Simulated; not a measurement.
# RPA@PBE0/def2-SVP run of SiHCl2OF (SMILES O[Si](F)(Cl)Cl)

What is the vertical singlet–triplet gap of SiHCl2OF at RPA@PBE0/def2-SVP? 

The calculation is run with an electronic-structure code.

126 further runs of the same task are left out: 126 set aside as unsound or not needed.

### 1 Starting point

SiHCl2OF: 6 atoms, total charge 0, spin state singlet. As SMILES, `O[Si](F)(Cl)Cl`. The shape is that of a PBE0-D4/def2-TZVP optimisation. This is one conformer, not always the lowest.

Bond lengths: O1–Si2 1.612 Å, Si2–F3 1.579 Å, Si2–Cl4 2.026 Å, Si2–Cl5 2.011 Å, O1–H6 0.959 Å. Angles: O1–Si2–F3 111.1°, O1–Si2–Cl4 111.7°, O1–Si2–Cl5 107.8°, F3–Si2–Cl4 106.6°, F3–Si2–Cl5 108.3°, Cl4–Si2–Cl5 111.3°, Si2–O1–H6 118.9°.

### 2 A single-point energy at RPA@PBE0/def2-SVP

File in.yaml:

```yaml
crystal:
  periodic: [false, false, false]
  atoms:
    - symbol: O
      position_ang: [-0.507700, 0.453700, 1.122500]
    - symbol: Si
      position_ang: [0.219500, 0.013400, -0.247400]
    - symbol: F
      position_ang: [1.583200, -0.726700, 0.044400]
    - symbol: Cl
      position_ang: [-0.921300, -1.272900, -1.319600]
    - symbol: Cl
      position_ang: [0.618000, 1.683900, -1.294500]
    - symbol: H
      position_ang: [-0.949600, -0.215500, 1.648500]
basis:
  gaussian:
    orbitals: def2-SVP
correlation:
  method: rpa
  frozen_orbitals: {Cl: 5, F: 1, H: 0, O: 1, Si: 5}
hamiltonian:
  xc: {name: PBE0}
accuracy: high
```

Command:

```
dft run in.yaml --threads 1 --pin off --max-ram 3480MiB --events-out events.jsonl --progress --plain --runs-dir runs
```

Output:

```text
Warning: RAYON_NUM_THREADS=1 ignored (pool sized by the plan → 1); use --threads N
Functional definition: PBE0
  name "PBE0"
  parameter a = 0.25
  parameter kappa = 0.804
  parameter beta = 0.06672455060314922
  exchange = (1 - a)*pbe_x(kappa = kappa, mu = beta*pi^2/3) + a*exact_x
  correlation = pbe_c(beta = beta)
1703 factors; integrals over basis functions are off by at most 3.7e-9 eV
mean field evaluation 1: about -37673.7931 eV, gradient 5.2e1 eV
mean field evaluation 2: about -37673.9404 eV, gradient 5.2e1 eV
mean field evaluation 4: about -37678.4431 eV, gradient 4.6e0 eV
mean field evaluation 8: about -37678.4980 eV, gradient 6.6e-1 eV
mean field evaluation 16: about -37678.4987 eV, gradient 6.7e-5 eV
mean field -37678.49874260 eV, -1384.6592893869 hartree, gradient 4.2e-8 eV, S^2 0.000000; 0 other end points of the search recorded, 0 dependent functions left out
17 core orbitals not correlated: weight in the atoms' cores, before any rotation towards them, 1.000 or more for the frozen orbitals, at most 0.000 for the correlated occupied ones
reference -37619.51228700 eV, -1382.4915771260 hartree; 16, 16 occupied and 54, 54 virtual orbitals, 1703 factors
Total energy: -37646.66522835 eV, -1383.4894293157 hartree
```

It took 5.7 s on 1 thread of AMD EPYC 9R45 (Zen 5), shared host; peak memory 0.3 GiB.

### 3 The triplet

File in.yaml:

```yaml
crystal:
  periodic: [false, false, false]
  atoms:
    - {symbol: O, position_ang: [-0.507700, 0.453700, 1.122500]}
    - {symbol: Si, position_ang: [0.219500, 0.013400, -0.247400]}
    - {symbol: F, position_ang: [1.583200, -0.726700, 0.044400]}
    - {symbol: Cl, position_ang: [-0.921300, -1.272900, -1.319600]}
    - {symbol: Cl, position_ang: [0.618000, 1.683900, -1.294500]}
    - {symbol: H, position_ang: [-0.949600, -0.215500, 1.648500]}
basis:
  gaussian:
    orbitals: def2-SVP
hamiltonian:
  xc: pbe0
magnetization:
  spin_polarized: true
  initial_magnetization: 2
correlation:
  method: rpa
  frozen_orbitals: {Cl: 5, F: 1, H: 0, O: 1, Si: 5}
accuracy: high
```

Command:

```
dft run in.yaml --threads 1 --pin off --max-ram 3480MiB --events-out events.jsonl --progress --plain --runs-dir runs
```

Output:

```text
Warning: RAYON_NUM_THREADS=1 ignored (pool sized by the plan → 1); use --threads N
[... 7 set-up lines as earlier in the session ...]
1703 factors; integrals over basis functions are off by at most 3.7e-9 eV
mean field evaluation 1: about -37663.2808 eV, gradient 4.2e1 eV
mean field evaluation 2: about -37663.4653 eV, gradient 4.2e1 eV
mean field evaluation 4: about -37668.6496 eV, gradient 1.5e1 eV
mean field evaluation 8: about -37670.0619 eV, gradient 1.1e0 eV
mean field evaluation 16: about -37670.1090 eV, gradient 3.1e-1 eV
mean field evaluation 32: about -37670.1193 eV, gradient 6.6e-3 eV
mean field evaluation 64: about -37669.7968 eV, gradient 4.6e0 eV
mean field evaluation 96: about -37668.4121 eV, gradient 3.7e0 eV
mean field -37670.11933909 eV, -1384.3513519876 hartree, gradient 8.0e-8 eV, S^2 2.004366; 9 other end points of the search recorded, 0 dependent functions left out
17 core orbitals not correlated: weight in the atoms' cores, before any rotation towards them, 1.000 or more for the frozen orbitals, at most 0.000 for the correlated occupied ones
reference -37609.43855861 eV, -1382.1213744357 hartree; 17, 15 occupied and 53, 55 virtual orbitals, 1703 factors
Total energy: -37637.97078998 eV, -1383.1699145988 hartree
```

Run time: 36 s. Hardware: 1 thread of AMD EPYC 9R45 (Zen 5), shared host; peak memory 0.65 GiB.

### 4 Results

Level: RPA@PBE0/def2-SVP, 17 core orbitals frozen.

| quantity | value |
| --- | --- |
| singlet: total energy | -1383.48943 Eh |
| singlet: RPA correlation energy (valence) | -997.9 mEh |
| triplet: total energy | -1383.16991 Eh |
| triplet: RPA correlation energy (valence) | -1048.5 mEh |
| triplet: ⟨S²⟩ of the reference determinant | 2.004 |
| vertical energy of the triplet above the singlet | 8.694 eV |

In words: At this shape the triplet lies 8.69 eV (200 kcal/mol) above the singlet.
